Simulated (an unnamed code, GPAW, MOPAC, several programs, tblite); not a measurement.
TlS (GaSe-type monolayer) from semi-empirical methods to plane-wave DFT

TlS (GaSe-type monolayer), relaxed with r2SCAN in the unnamed code, was computed with several methods. In-plane lattice: a = 4.001 Å, b = 4.001 Å, γ = 120.0°; thickness between the outer nuclei 5.26 Å. Tl has 3 S at 2.61 Å and 1 Tl at 2.85 Å; S has 3 Tl at 2.61 Å. (Calculated; spin-unpolarised; the phase may be known or hypothetical.)

```xyz
4
Lattice="4.0009 0.0000 0.0000 -2.0004 3.4649 0.0000 0.0000 0.0000 33.6548" Properties=species:S:1:pos:R:3 pbc="T T F"
Tl    0.0000    2.3099   12.4226
Tl    0.0000    2.3099    9.5774
S     2.0004    1.1550   13.6318
S     2.0004    1.1550    8.3682
```
The sheet repeats along a and b alone.

Gaps and times are for a single point on this cell. Times are rough, from shared hosts (Arm Neoverse V1), and each method has its own mesh and cell size. PM7 (MOPAC), GFN1-xTB (tblite), GFN2-xTB (tblite) treat a cluster of cells at its zone centre, which samples few k points: where these miss a band edge, the gap comes out too large for that reason alone. Gaps from k meshes are read at a limited set of points (mesh, symmetry points, PBE's band edges), so each method's own least gap may be somewhat smaller. xTB and the PM methods were fitted mostly to molecules, and can miss a solid's gap by electronvolts. Minimal bases can be far off for gaps. GLLB-SC's gap includes the derivative discontinuity. d marks a direct gap, i an indirect one (no mark: not told apart).

| method | kind | gap (eV) | atoms computed | processor time |
| --- | --- | --- | --- | --- |
| GFN1-xTB (tblite) | tight binding | 0.39 | 36 | – |
| GFN2-xTB (tblite) | tight binding | 0.53 | 36 | – |
| light PBE (260 eV and a coarse mesh) | light plane-wave | 0.81 i | 4 | 6.1 s |
| PBE/single zeta (GPAW) | small basis | 0.54 i | 4 | – |
| PBE | semilocal | 0.82 i | 4 | 27 s |
| r2SCAN | semilocal | 1.03 i | 4 | 71 s |
| GLLB-SC (GPAW) | model potential | 1.52 | 4 | – |
| PM7 (MOPAC) | semi-empirical | 3.74 | 36 | – |

Against r2SCAN (1.03 eV) and with closed or daggered gaps left aside, the nearest gap at the points sampled is that of PBE (-0.21 eV) and the farthest that of PM7 (MOPAC) (+2.71 eV). r2SCAN is only a yardstick of convenience: semilocal gaps usually lie below measured ones, which GLLB-SC and hybrids aim to mend.

Spin-orbit coupling is left out; in compounds of Pb, Bi, Tl or Hg it can lower a gap by up to about 1 eV, split its edges or invert the bands.
